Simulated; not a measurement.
# Si4C4O: the cost of one run

Computed with an electronic-structure code (DFT PBE, scalar-relativistic, plane waves, PAW, unless a step's input says otherwise).

1 further run of the same task is left out (set aside as unsound or not needed).

## Step 1: The starting structure

It takes space group Pm (No. 6, monoclinic). Conventional cell: a = 5.074 Å, b = 3.092 Å, c = 18.969 Å, α = 90.00°, β = 90.00°, γ = 90.00°. Si (site symmetry m) is surrounded by 3 C at 1.89 to 1.91 Å. Around C (site symmetry m) lie 3 Si at 1.89 to 1.91 Å. Around Si (site symmetry m) lie 4 C at 1.89 to 1.99 Å. C (site symmetry m) has 4 Si at 1.89 to 1.98 Å as nearest neighbours. Si (site symmetry m) is surrounded by 4 C at 1.82 to 1.98 Å and 1 O at 1.91 Å. C (site symmetry m) has 4 Si at 1.83 to 1.99 Å as nearest neighbours. Si (site symmetry m) is surrounded by 3 C at 1.74 to 1.83 Å. C (site symmetry m) has 3 Si at 1.74 to 1.82 Å and 2 O at 1.89 Å as nearest neighbours. Only part of the 9 independent sites is listed.

As a file:

```
CELL_PARAMETERS angstrom
3.09201 0.00000 0.00000
0.00000 5.07382 0.00000
0.00000 0.00000 18.96869
ATOMIC_POSITIONS crystal
Si 0.00000 0.99544 0.21087
C 0.00000 0.61956 0.21087
Si 0.50000 0.49544 0.25793
C 0.50000 0.11956 0.25793
Si 0.50000 0.99367 0.35653
C 0.50000 0.62504 0.35690
Si 0.00000 0.46505 0.38534
C 0.00000 0.12382 0.39374
O 0.50000 0.12382 0.45074
```

This is the geometry of the first run shown, built on a cell relaxed beforehand with the same method.

## Step 2: The scan

Atoms count from 1 in the order of the input.

O is moved over the surface cell; relaxed at each place: the height of the adsorbate's atoms; substrate rigid; the origin of the map has the adsorbate above C8.

The axes are (1) position of O9 along the first surface vector, from above C8: 6 values from 0.000 to 0.833, periodic; (2) position of O9 along the second surface vector, from above C8: 6 values from 0.000 to 0.833, periodic.

Relaxed at each point: the height of the adsorbate's atoms; substrate rigid. Points are written as (first, second).

The two vectors of the plane (Å): (3.092, 0.000, 0.000); (0.000, 5.074, 0.000).

## Step 3: The run at (3/6, 0/6) of the map's two axes

input.yaml reads:

```yaml
crystal:
  lattice:
    - [3.0920147307, 0.0, 0.0]
    - [0.0, 5.073820934, 0.0]
    - [0.0, 0.0, 18.9686857406]
  atoms:
    - { symbol: Si, position: [0.0, 0.9954360513, 0.210873861] }
    - { symbol: C, position: [0.0, 0.6195639487, 0.210873861] }
    - { symbol: Si, position: [0.5, 0.4954360513, 0.2579297183] }
    - { symbol: C, position: [0.5, 0.1195639487, 0.2579297183] }
    - { symbol: Si, position: [0.5, 0.9936728425, 0.3565277208] }
    - { symbol: C, position: [0.5, 0.6250367734, 0.3569005386] }
    - { symbol: Si, position: [0.0, 0.4650509221, 0.3853429991] }
    - { symbol: C, position: [0.0, 0.1238202505, 0.3937376497] }
    - { symbol: O, position: [0.5, 0.1238202505, 0.4507361374], spin: 2.0 }
basis:
  ecutwfc: 420
kpoints:
  mp_grid: { grid: [9, 5, 1] }
hamiltonian:
  xc: pbe
  pseudopotentials: { kind: paw, paw: { folder: soft_1 } }
scf:
  occupations: { method: gaussian, width: 0.05 }
output:
  forces: true
  eigenvalues: true
  populations: true
magnetization:
  spin_polarized: true
relax:
  adjacent_minimum: "off"
  f_tol: 0.025
  max_steps: 16
  constraints: [{ sites: [0, 1, 2, 3, 4, 5, 6, 7] }, { sites: [8], fix: xy }]
efield:
  axis: 3
  dipole_correction: true
  ramp_width: 0.04
```

The run is started by

```
> dft run input.yaml --threads 2 --pin off --max-ram 6144MiB --backend cpu --events-out ev --progress --plain --runs-dir out
```

Q: Estimate wall time and peak memory on 2 threads of Intel Xeon 6975P-C (Granite Rapids), shared host.

About 62 s, with a peak of 0.65 GiB.
